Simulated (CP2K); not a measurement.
**BLYP-D3(BJ)/DZVP-MOLOPT-SR-GTH (core potential) run of CH6GeSi (SMILES [CH2]1[SiH2][GeH2]1)**

Aim: the vertical ionisation energy of CH6GeSi at BLYP-D3(BJ)/DZVP-MOLOPT-SR-GTH (core potential), from 2 runs. 

The calculation is run with CP2K 2026.2.

2 further runs of the same task are left out: 2 set aside as unsound or not needed.

### Step 1. The structure to begin with

CH6GeSi has 9 atoms, charge 0, and is taken as a singlet. As SMILES, `[CH2]1[SiH2][GeH2]1`. The coordinates come from a PBE0-D4/def2-TZVP relaxation.

Bond lengths: C1–Si2 1.880 Å, C1–Ge3 2.007 Å, Si2–Ge3 2.297 Å, C1–H4 1.087 Å, C1–H5 1.087 Å, Si2–H6 1.482 Å, Si2–H7 1.482 Å, Ge3–H8 1.529 Å, Ge3–H9 1.529 Å. Some angles: C1–Si2–Ge3 56.4°, Si2–C1–Ge3 72.4°, C1–Ge3–Si2 51.3°, C1–Si2–H6 117.1°, C1–Si2–H7 117.1°, Ge3–Si2–H6 121.0°, Ge3–Si2–H7 120.9°, Si2–C1–H4 117.9°, Si2–C1–H5 117.9°, Ge3–C1–H4 115.8°.

### Step 2. The energy at BLYP-D3(BJ)/DZVP-MOLOPT-SR-GTH (core potential)

Contents of run.inp:

```
&GLOBAL
  PROJECT_NAME run
  RUN_TYPE ENERGY
  PRINT_LEVEL MEDIUM
&END

&FORCE_EVAL
  METHOD QS
  &DFT
    BASIS_SET_FILE_NAME BASIS_MOLOPT
    POTENTIAL_FILE_NAME GTH_POTENTIALS
    &QS
      METHOD GPW
      EPS_DEFAULT 1.0E-10
    &END
    &MGRID
      CUTOFF 400
      REL_CUTOFF 50
      NGRIDS 4
    &END
    &POISSON
      PERIODIC NONE
      POISSON_SOLVER MULTIPOLE
    &END
    # SCF settings
    &SCF
      SCF_GUESS ATOMIC
      EPS_SCF 1.0E-06
      MAX_SCF 30
      &OT
        MINIMIZER CG
        PRECONDITIONER FULL_ALL
      &END
      &OUTER_SCF
        EPS_SCF 1.0E-06
        MAX_SCF 8
      &END
    &END
    # exchange and correlation
    &XC
      &XC_FUNCTIONAL BLYP
      &END
      &VDW_POTENTIAL
        POTENTIAL_TYPE PAIR_POTENTIAL
        &PAIR_POTENTIAL
          TYPE DFTD3(BJ)
          PARAMETER_FILE_NAME dftd3.dat
          REFERENCE_FUNCTIONAL BLYP
          R_CUTOFF 15
        &END
      &END
    &END
    # extra output
    &PRINT
      &MOMENTS
        PERIODIC F
        REFERENCE COM
        MAX_MOMENT 1
      &END
      &MO_CUBES
        NLUMO 3
        NHOMO -1
        WRITE_CUBE F
      &END
      &HIRSHFELD OFF
      &END
    &END
  &END
  &SUBSYS
    # vacuum box
    &CELL
      ABC 10.7 11.6 10.8
      PERIODIC NONE
    &END
    &COORD
      C     -0.726700     0.082100    -0.693700
      Si     0.887500     0.879500    -0.151400
      Ge    -0.040700    -0.948100     0.885700
      H     -1.647500     0.636600    -0.532900
      H     -0.737600    -0.453300    -1.639500
      H      0.802100     2.227300     0.458900
      H      2.050400     0.731400    -1.058000
      H      0.399400    -2.377500     0.568600
      H     -0.898400    -0.824300     2.145300
    &END
    &TOPOLOGY
      &CENTER_COORDINATES
      &END
    &END
    &KIND C
      BASIS_SET DZVP-MOLOPT-SR-GTH-q4
      POTENTIAL GTH-BLYP-q4
    &END
    &KIND Si
      BASIS_SET DZVP-MOLOPT-SR-GTH-q4
      POTENTIAL GTH-BLYP-q4
    &END
    &KIND Ge
      BASIS_SET DZVP-MOLOPT-SR-GTH-q4
      POTENTIAL GTH-BLYP-q4
    &END
    &KIND H
      BASIS_SET DZVP-MOLOPT-SR-GTH-q1
      POTENTIAL GTH-BLYP-q1
    &END
  &END
&END
```

Run with:

```console
OMP_NUM_THREADS=1 cp2k.psmp -i run.inp > run.out 2>&1
```

The program printed:

```text
CP2K| version string:                                       CP2K version 2026.2
[...]
 GLOBAL| Method name                                                        CP2K
[...]
 GLOBAL| Run type                                                         ENERGY
[...]
 DFT| Spin restricted Kohn-Sham (RKS) calculation                            RKS
 DFT| Multiplicity                                                             1
[...]
 DFT| Charge                                                                   0
[...]
 FUNCTIONAL| BECKE88:
 FUNCTIONAL| LYP:
[...]
 QS| Method:                                                                 GPW
[...]
 QS| Density cutoff [a.u.]:                                                200.0
[...]
 QS| Relative density cutoff [a.u.]:                                        25.0
[...]
                             - Atoms:                                          9
[...]
                             - Spherical basis functions:                     69
[...]
 Number of electrons:                                                         18
[...]
     1 OT CG       0.15E+00    1.6     0.19609293       -15.2687908925 -1.53E+01
[...]
    21 OT CG       0.95E-01    1.6     0.00000080       -16.9343775961 -7.33E-11
  *** SCF run converged in    21 steps ***
[...]
  Overlap energy of the core charge distribution:               0.00000214891521
  Self energy of the core charge distribution:                -40.43018943980222
  Core Hamiltonian energy:                                     11.37832487132952
  Hartree energy:                                              18.26975402164499
  Exchange-correlation energy:                                 -6.13706084939605
  Dispersion energy:                                           -0.01520834880884
  Total energy:                                               -16.93437759611739
[...]
                     Mulliken Population Analysis
 #  Atom  Element  Kind  Atomic population                           Net charge
       1     C        1          4.377096                             -0.377096
       2     Si       2          4.051894                             -0.051894
       3     Ge       3          3.840903                              0.159097
       4     H        4          0.943603                              0.056397
       5     H        4          0.943629                              0.056371
       6     H        4          0.970419                              0.029581
       7     H        4          0.970302                              0.029698
       8     H        4          0.951144                              0.048856
       9     H        4          0.951010                              0.048990
 # Total charge                             18.000000                 -0.000000
[...]
  Dipole moment [Debye]
    X= -0.2351383E+00 Y= -0.1933905E+00 Z= -0.1780749E-02  Total=      0.3044554
[...]
 HOMO - LUMO gap [eV] :    4.630870
 ENERGY| Total FORCE_EVAL ( QS ) energy [hartree]            -16.934377596117386
[...]
```

Wall time 55 s (1 thread of Arm Neoverse V1, shared host); peak memory 1.1 GiB.

### Step 3. The doublet cation at the same level

Contents of run.inp:

```
&GLOBAL
 PROJECT_NAME run
 RUN_TYPE ENERGY
 PRINT_LEVEL MEDIUM
&END GLOBAL

&FORCE_EVAL
 METHOD Quickstep
 &DFT
  BASIS_SET_FILE_NAME BASIS_MOLOPT
  POTENTIAL_FILE_NAME GTH_POTENTIALS
  CHARGE 1
  MULTIPLICITY 2
  UKS T
  ! Quickstep
  &QS
   METHOD GPW
   EPS_DEFAULT 1.0E-10
  &END QS
  ! plane-wave cutoff in Ry
  &MGRID
   CUTOFF 400
   REL_CUTOFF 50
   NGRIDS 4
  &END MGRID
  ! isolated system
  &POISSON
   PERIODIC NONE
   POISSON_SOLVER MULTIPOLE
  &END POISSON
  &SCF
   SCF_GUESS ATOMIC
   EPS_SCF 1.0E-05
   MAX_SCF 40
   &OT
    MINIMIZER DIIS
    PRECONDITIONER FULL_ALL
   &END OT
   &OUTER_SCF
    EPS_SCF 1.0E-05
    MAX_SCF 2
   &END OUTER_SCF
  &END SCF
  ! exchange and correlation
  &XC
   &XC_FUNCTIONAL BLYP
   &END XC_FUNCTIONAL
   &VDW_POTENTIAL
    POTENTIAL_TYPE PAIR_POTENTIAL
    &PAIR_POTENTIAL
     TYPE DFTD3(BJ)
     PARAMETER_FILE_NAME dftd3.dat
     REFERENCE_FUNCTIONAL BLYP
     R_CUTOFF 15
    &END PAIR_POTENTIAL
   &END VDW_POTENTIAL
  &END XC
  ! extra output
  &PRINT
   &MOMENTS
    PERIODIC F
    REFERENCE COM
    MAX_MOMENT 1
   &END MOMENTS
   &MO_CUBES
    NLUMO 2
    NHOMO -1
    WRITE_CUBE F
   &END MO_CUBES
   &HIRSHFELD OFF
   &END HIRSHFELD
  &END PRINT
 &END DFT
 ! atoms, cell and kinds
 &SUBSYS
  &CELL
   ABC 10.7 11.6 10.8
   PERIODIC NONE
  &END CELL
  &COORD
   C     -0.726700     0.082100    -0.693700
   Si     0.887500     0.879500    -0.151400
   Ge    -0.040700    -0.948100     0.885700
   H     -1.647500     0.636600    -0.532900
   H     -0.737600    -0.453300    -1.639500
   H      0.802100     2.227300     0.458900
   H      2.050400     0.731400    -1.058000
   H      0.399400    -2.377500     0.568600
   H     -0.898400    -0.824300     2.145300
  &END COORD
  &TOPOLOGY
   &CENTER_COORDINATES
   &END CENTER_COORDINATES
  &END TOPOLOGY
  &KIND C
   BASIS_SET DZVP-MOLOPT-SR-GTH-q4
   POTENTIAL GTH-BLYP-q4
  &END KIND
  &KIND Si
   BASIS_SET DZVP-MOLOPT-SR-GTH-q4
   POTENTIAL GTH-BLYP-q4
  &END KIND
  &KIND Ge
   BASIS_SET DZVP-MOLOPT-SR-GTH-q4
   POTENTIAL GTH-BLYP-q4
  &END KIND
  &KIND H
   BASIS_SET DZVP-MOLOPT-SR-GTH-q1
   POTENTIAL GTH-BLYP-q1
  &END KIND
 &END SUBSYS
&END FORCE_EVAL
```

Run with:

```console
OMP_NUM_THREADS=1 cp2k.psmp -i run.inp -o run.out
```

The program printed:

```text
CP2K| version string:                                       CP2K version 2026.2
[...]
 GLOBAL| Method name                                                        CP2K
[...]
 GLOBAL| Run type                                                         ENERGY
[...]
 DFT| Spin unrestricted (spin-polarized) Kohn-Sham calculation               UKS
 DFT| Multiplicity                                                             2
[...]
 DFT| Charge                                                                   1
[...]
 FUNCTIONAL| BECKE88:
 FUNCTIONAL| LYP:
[...]
 QS| Method:                                                                 GPW
[...]
 QS| Density cutoff [a.u.]:                                                200.0
[...]
 QS| Relative density cutoff [a.u.]:                                        25.0
[...]
                             - Atoms:                                          9
[...]
                             - Spherical basis functions:                     69
[...]
 Number of electrons:                                                          9
[...]
     1 OT DIIS     0.15E+00    3.2     0.10456824       -15.1564569460 -1.52E+01
[...]
    33 OT DIIS     0.15E+00    3.6     0.00000904       -16.6324468679 -6.89E-08
  *** SCF run converged in    33 steps ***
[...]
  Overlap energy of the core charge distribution:               0.00000214891521
  Self energy of the core charge distribution:                -40.43018943980222
  Core Hamiltonian energy:                                     11.10554608683794
  Hartree energy:                                              18.56533796135660
  Exchange-correlation energy:                                 -5.85793527643485
  Dispersion energy:                                           -0.01520834880884
  Total energy:                                               -16.63244686793616
[...]
                     Mulliken Population Analysis
 #  Atom  Element  Kind  Atomic population (alpha,beta) Net charge  Spin moment
       1     C        1         2.246933     2.026319    -0.273252     0.220615
       2     Si       2         2.020899     1.731898     0.247203     0.289001
       3     Ge       3         1.947907     1.521180     0.530913     0.426728
       4     H        4         0.460162     0.444463     0.095375     0.015699
       5     H        4         0.460159     0.444497     0.095344     0.015662
       6     H        4         0.476794     0.457896     0.065311     0.018898
       7     H        4         0.476790     0.457758     0.065452     0.019032
       8     H        4         0.455205     0.458030     0.086766    -0.002825
       9     H        4         0.455151     0.457962     0.086887    -0.002810
 # Total charge and spin        9.000000     8.000000     1.000000     1.000000
[...]
  Dipole moment [Debye]
    X=  0.4283246E+00 Y=  0.1177865E+01 Z= -0.8067348E+00  Total=      1.4905198
[...]
 HOMO - LUMO gap [eV] :    1.059641
 ENERGY| Total FORCE_EVAL ( QS ) energy [hartree]            -16.632446867936160
[...]
```

It took 2 min on 1 thread of Arm Neoverse V1, shared host; peak memory 1.3 GiB.

### Step 4. Outcome

Level: BLYP-D3(BJ)/DZVP-MOLOPT-SR-GTH (core potential).

```
                                          quantity          value
                     singlet CH6GeSi: total energy   -16.93438 Eh
                    singlet CH6GeSi: dipole moment         0.30 D
                      singlet CH6GeSi: HOMO energy       -5.21 eV
                      singlet CH6GeSi: LUMO energy       -0.58 eV
                    singlet CH6GeSi: HOMO–LUMO gap        4.63 eV
                singlet CH6GeSi: dispersion energy  -39.93 kJ/mol
                      doublet cation: total energy   -16.63245 Eh
doublet cation: HOMO energy (highest over α and β)      -12.23 eV
 doublet cation: LUMO energy (lowest over α and β)      -11.17 eV
                 doublet cation: dispersion energy  -39.93 kJ/mol
                              doublet cation: ⟨S²⟩          0.752
vertical ionisation energy (to the doublet cation)       8.216 eV
```

In words: Removing an electron at fixed nuclei costs 8.22 eV (793 kJ/mol). −ε(HOMO) before ionisation, 5.21 eV, is 3.01 eV below this ionisation energy.
